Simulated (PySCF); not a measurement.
**C3H7B− (SMILES [BH2-]C(=C)C): CASSCF(9,9)/cc-pVDZ**

What is the vertical doublet–quartet gap of C3H7B− at CASSCF(9,9)/cc-pVDZ? 

Program for the calculation: PySCF 2.14.0.

1 further run of the same task is left out (set aside as unsound or not needed).

## (1) The structure to begin with

C3H7B− has 11 atoms, charge -1, and is taken as a doublet. SMILES: `[BH2-]C(=C)C`. Geometry: relaxed at GFN2-xTB.

Bond lengths: B1–C2 1.494 Å, C2–C3 1.392 Å, C2–C4 1.522 Å, B1–H5 1.209 Å, B1–H6 1.203 Å, C3–H7 1.082 Å, C3–H8 1.087 Å, C4–H9 1.096 Å, C4–H10 1.096 Å, C4–H11 1.096 Å. Some angles: B1–C2–C3 126.1°, B1–C2–C4 119.0°, C3–C2–C4 115.0°, C2–B1–H5 121.4°, C2–B1–H6 122.3°, C2–C3–H7 121.3°, C2–C3–H8 123.1°, C2–C4–H9 111.4°, C2–C4–H10 111.4°, C2–C4–H11 112.0°.

## (2) The energy at CASSCF(9,9)/cc-pVDZ

The input, input.py:

```python
import numpy
from pyscf import gto, scf, mp, mcscf

system = gto.M(
    atom='''
B    0.059760   1.583330  -0.081460
C    0.114000   0.105860   0.135830
C    0.845500  -0.551150   1.121820
C   -0.686240  -0.804360  -0.785130
H   -0.607200   2.065900  -0.966200
H    0.670910   2.357900   0.606850
H    1.453480  -0.003820   1.829560
H    0.848170  -1.632450   1.237540
H   -1.748760  -0.537010  -0.786230
H   -0.339920  -0.727410  -1.822630
H   -0.609690  -1.856790  -0.489960
''',
    charge=-1,
    spin=1,
    basis='cc-pvdz',
    max_memory=1860,
    verbose=3,
)

mf = scf.ROHF(system)
mf.conv_tol = 1e-10
mf.kernel()
if not mf.converged:
    mf = mf.newton().run(mf.mo_coeff, mf.mo_occ)

pt = mp.MP2(scf.addons.convert_to_uhf(mf)).run()
noons, natorbs = mcscf.addons.make_natural_orbitals(pt)
print('natural occupations', numpy.round(noons[:40], 4))
cas = mcscf.CASSCF(mf, 9, 9)
cas.fix_spin_(ss=0.75)
cas.natorb = True
cas.kernel(natorbs)
e_final = cas.e_tot
print('E(%s) = %.9f' % ('CASSCF', e_final))
```

Run with:

```sh
$ OMP_NUM_THREADS=1 python input.py
```

The log of the run:

```text
converged SCF energy = -142.293870653188
E(UMP2) = -142.823854326582  E_corr = -0.529983673393516
E(SCS-UMP2) = -142.822860232152  E_corr = -0.528989578963483
natural occupations [1.9998 1.9998 1.9998 1.9998 1.9836 1.9796 1.9771 1.9696 1.9691 1.9678
 1.967  1.9652 1.9566 1.954  1.9388 0.9904 0.0392 0.0253 0.0231 0.0199
 0.0188 0.0183 0.0176 0.0157 0.0143 0.0134 0.012  0.0116 0.0114 0.0103
 0.0098 0.0097 0.0078 0.0075 0.0074 0.0071 0.0068 0.006  0.0057 0.0049]
CASSCF energy = -142.385522623644
CASCI E = -142.385522623644  E(CI) = -16.4610407028122  S^2 = 0.7500000
E(CASSCF) = -142.385522624
```

Run time: 43 s. Hardware: 1 thread of Arm Neoverse V1, shared host; peak memory 0.3 GiB.

## (3) The quartet

The input, input.py:

```python
import numpy
from pyscf import gto, scf, mp, mcscf

mol = gto.M(
    atom='''
B      0.112930     2.992060    -0.153937
C      0.215429     0.200046     0.256681
C      1.597763    -1.041523     2.119933
C     -1.296806    -1.520020    -1.483681
H     -1.147442     3.903985    -1.825853
H      1.267836     4.455785     1.146780
H      2.746679    -0.007219     3.457367
H      1.602809    -3.084883     2.338612
H     -3.304677    -1.014802    -1.485759
H     -0.642356    -1.374606    -3.444272
H     -1.152147    -3.508825    -0.925890
''',
    max_memory=1860,
    charge=-1,
    spin=3,
    verbose=3,
    unit='bohr',
    basis='cc-pvdz',
)

calc0 = mol.ROHF()
calc0.conv_tol = 1e-10
calc0.kernel()
if not calc0.converged:
    calc0 = calc0.newton().run(calc0.mo_coeff, calc0.mo_occ)

pt = mp.MP2(scf.addons.convert_to_uhf(calc0)).run()
noons, natorbs = mcscf.addons.make_natural_orbitals(pt)
print('natural occupations', numpy.round(noons[:40], 4))
cas = mcscf.CASSCF(calc0, 9, 9)
cas.fix_spin_(ss=3.75)
cas.natorb = True
cas.kernel(natorbs)
energy = cas.e_tot
print(f'total energy: {energy:.8f} hartree')
```

Run with:

```sh
$ OMP_NUM_THREADS=1 python input.py
```

The log of the run:

```text
converged SCF energy = -142.133430619855
E(UMP2) = -142.614106107077  E_corr = -0.480675487222285
E(SCS-UMP2) = -142.614524209821  E_corr = -0.481093589966423
natural occupations [1.9998 1.9998 1.9998 1.9998 1.9832 1.9798 1.9777 1.9719 1.9702 1.9696
 1.9674 1.9666 1.962  1.9565 0.9947 0.9898 0.9866 0.0246 0.0198 0.0185
 0.0184 0.0165 0.016  0.0145 0.0139 0.0123 0.0117 0.0104 0.0096 0.0094
 0.0079 0.0078 0.0078 0.0075 0.0074 0.007  0.006  0.0059 0.0055 0.0052]
CASSCF energy = -142.191366808164
CASCI E = -142.191366808164  E(CI) = -14.8733029433739  S^2 = 3.7500000
total energy: -142.19136681 hartree
```

Run time: 43 s. Hardware: 1 thread of Arm Neoverse V1, shared host; peak memory 0.29 GiB.

## (4) Outcome

At CASSCF(9,9)/cc-pVDZ:

| quantity | value |
| --- | --- |
| doublet: total energy | -142.38552 Eh |
| quartet: total energy | -142.19137 Eh |
| vertical energy of the quartet above the doublet | 5.283 eV |

In words: At this shape the quartet lies 5.28 eV (510 kJ/mol) above the doublet. For an anion a state so high probably lies above electron detachment. Mulliken charges (doublet) of the mean-field density run from -0.22 on H5 to +0.03 on C4; they depend strongly on the basis. Mulliken charges (quartet) of the mean-field density run from -0.41 on B1 to +0.02 on C4; they depend strongly on the basis. The HOMO (quartet) lies at positive energy, 7.80 eV: the electron is unbound at this level or held by a compact basis; values depend on the basis.
